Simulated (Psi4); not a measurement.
**TlBr (SMILES [Br][Tl]): HF/def2-TZVPD (core potential, sweep point 4)**

What is the vertical singlet–triplet gap of TlBr at HF/def2-TZVPD (core potential, sweep point 4)? 

Program for the calculation: Psi4 1.11.

**1. The system as given**

TlBr has 2 atoms, charge 0, and is taken as a singlet. SMILES: `[Br][Tl]`. The bond length is the measured one.

Bond lengths: Br1–Tl2 2.618 Å.

**2. The energy at HF/def2-TZVPD (core potential, sweep point 4)**

Input file brtl.in:

```
memory 1.6 GB

molecule {
  0 1
  Br     0.00000000     0.00000000     0.00000000
  Tl     0.00000000     0.00000000     4.94766393
  units bohr
  symmetry c1
}

set globals {
  puream   true
  scf_type pk
}

energy('hf/def2-TZVPD')
print_variables()
```

Run with:

```sh
$ psi4 -n 1 brtl.in brtl.out
```

brtl.out:

```text
[...]
    !!!  WARNING: ECP capability is in beta. Please check occupations closely.  !!!
[...]
  Running in c1 symmetry.
[...]
  Nuclear repulsion =  148.554956520662472
[...]
  Multiplicity = 1
[...]
  Nalpha       = 28
  Nbeta        = 28
[...]
    Number of basis functions: 113
[...]
   @RHF iter   1: -2743.71214001595354   -2.54204e+00   1.14809e-02 ADIIS/DIIS
[...]
   @RHF iter   8: -2744.02081466737218   -1.82395e-07   7.74106e-07 DIIS
[...]
    Orbital Energies [Eh]
    ---------------------
    Doubly Occupied:
       1A   -489.962436     2A    -65.104958     3A    -58.459478
       4A    -58.459197     5A    -58.459197     6A     -9.777637
       7A     -7.386494     8A     -7.384717     9A     -7.384717
      10A     -5.672769    11A     -3.499796    12A     -3.499796
      13A     -3.494393    14A     -3.127605    15A     -3.126756
      16A     -3.126756    17A     -3.124756    18A     -3.124756
      19A     -0.954908    20A     -0.875682    21A     -0.875682
      22A     -0.870197    23A     -0.870197    24A     -0.859486
      25A     -0.508499    26A     -0.378938    27A     -0.378938
      28A     -0.344747
[...]
  @RHF Final Energy: -2744.02081466737218
   => Energetics <=
    Nuclear Repulsion Energy =            148.5549565206624720
    One-Electron Energy =               -4182.9649063575570835
    Two-Electron Energy =                1290.3891351695224330
    Total Energy =                      -2744.0208146673721785
[...]
 Multipole Moments:
 ------------------------------------------------------------------------------------
     Multipole            Electronic (a.u.)      Nuclear  (a.u.)        Total (a.u.)
 ------------------------------------------------------------------------------------
 L = 1.  Multiply by 2.5417464519 to convert [e a0] to [Debye]
 Dipole X            :          0.0000002            0.0000000            0.0000002
 Dipole Y            :         -0.0000003            0.0000000           -0.0000003
 Dipole Z            :         98.0023923          -96.1467641            1.8556282
 Magnitude           :                                                    1.8556282
[...]
```

Wall time 5.4 s (1 thread of Intel Xeon Platinum 8375C at 2.90GHz (Ice Lake), shared host); peak memory 0.55 GiB.

**3. The triplet**

Input file calc.in:

```
memory 1.6 GB

molecule {
  0 3
  Br     0.00000000     0.00000000     0.00000000
  Tl     0.00000000     0.00000000     4.94766393
  units bohr
  symmetry c1
}

set basis def2-TZVPD
set reference uhf
set puream true
set scf_type pk
set maxiter 150

energy("scf")
```

Run with:

```sh
$ psi4 -n 1 calc.in calc.out
```

calc.out:

```text
[...]
    !!!  WARNING: ECP capability is in beta. Please check occupations closely.  !!!
[...]
  Running in c1 symmetry.
[...]
  Nuclear repulsion =  148.554956520662472
[...]
  Multiplicity = 3
[...]
  Nalpha       = 29
  Nbeta        = 27
[...]
    Number of basis functions: 113
[...]
   @UHF iter   1: -2743.59937514757803   -2.42927e+00   1.12485e-02 DIIS/ADIIS
[...]
   @UHF iter  11: -2743.90145167959827   -1.66438e-07   6.83087e-07 DIIS
[...]
   @S^2 Observed:                2.045003787E+00
[...]
    Orbital Energies [Eh]
    ---------------------
    Alpha Occupied:
       1A   -490.039652     2A    -65.180632     3A    -58.538929
       4A    -58.534077     5A    -58.534020     6A     -9.854723
       7A     -7.473343     8A     -7.457513     9A     -7.457405
      10A     -5.681748    11A     -3.508046    12A     -3.507866
      13A     -3.502190    14A     -3.209911    15A     -3.206089
      16A     -3.205678    17A     -3.194079    18A     -3.194074
      19A     -1.035382    20A     -0.886617    21A     -0.885821
      22A     -0.878735    23A     -0.877737    24A     -0.875234
      25A     -0.571665    26A     -0.445209    27A     -0.441151
      28A     -0.432365    29A     -0.212505
    Alpha Virtual:
[...]
  @UHF Final Energy: -2743.90145167959827
   => Energetics <=
    Nuclear Repulsion Energy =            148.5549565206624720
    One-Electron Energy =               -4180.2426677792009286
    Two-Electron Energy =                1287.7862595789401894
    Total Energy =                      -2743.9014516795982672
  UHF NO Occupations:
  HONO-2 :   27  A 1.9807266
  HONO-1 :   28  A 1.0000000
[...]
 Multipole Moments:
 ------------------------------------------------------------------------------------
     Multipole            Electronic (a.u.)      Nuclear  (a.u.)        Total (a.u.)
 ------------------------------------------------------------------------------------
 L = 1.  Multiply by 2.5417464519 to convert [e a0] to [Debye]
 Dipole X            :          0.0000015            0.0000000            0.0000015
 Dipole Y            :         -0.0000004            0.0000000           -0.0000004
 Dipole Z            :         96.7213542          -96.1467641            0.5745901
 Magnitude           :                                                    0.5745901
[...]
```

Run time: 6.3 s. Hardware: 1 thread of Intel Xeon Platinum 8375C at 2.90GHz (Ice Lake), shared host; peak memory 0.55 GiB.

**4. Results**

At HF/def2-TZVPD (core potential, sweep point 4):

| quantity | value |
| --- | --- |
| singlet: total energy | -2744.02081 Eh |
| singlet: dipole moment | 4.72 D |
| singlet: HOMO energy | -9.38 eV |
| singlet: LUMO energy | 0.36 eV |
| singlet: HOMO–LUMO gap | 9.74 eV |
| triplet: total energy | -2743.90145 Eh |
| triplet: dipole moment | 1.46 D |
| triplet: HOMO energy (highest over α and β) | -5.78 eV |
| triplet: LUMO energy (lowest over α and β) | -2.20 eV |
| triplet: ⟨S²⟩ | 2.045 |
| vertical energy of the triplet above the singlet | 3.248 eV |

In words: At this shape the triplet lies 3.25 eV (313 kJ/mol) above the singlet.
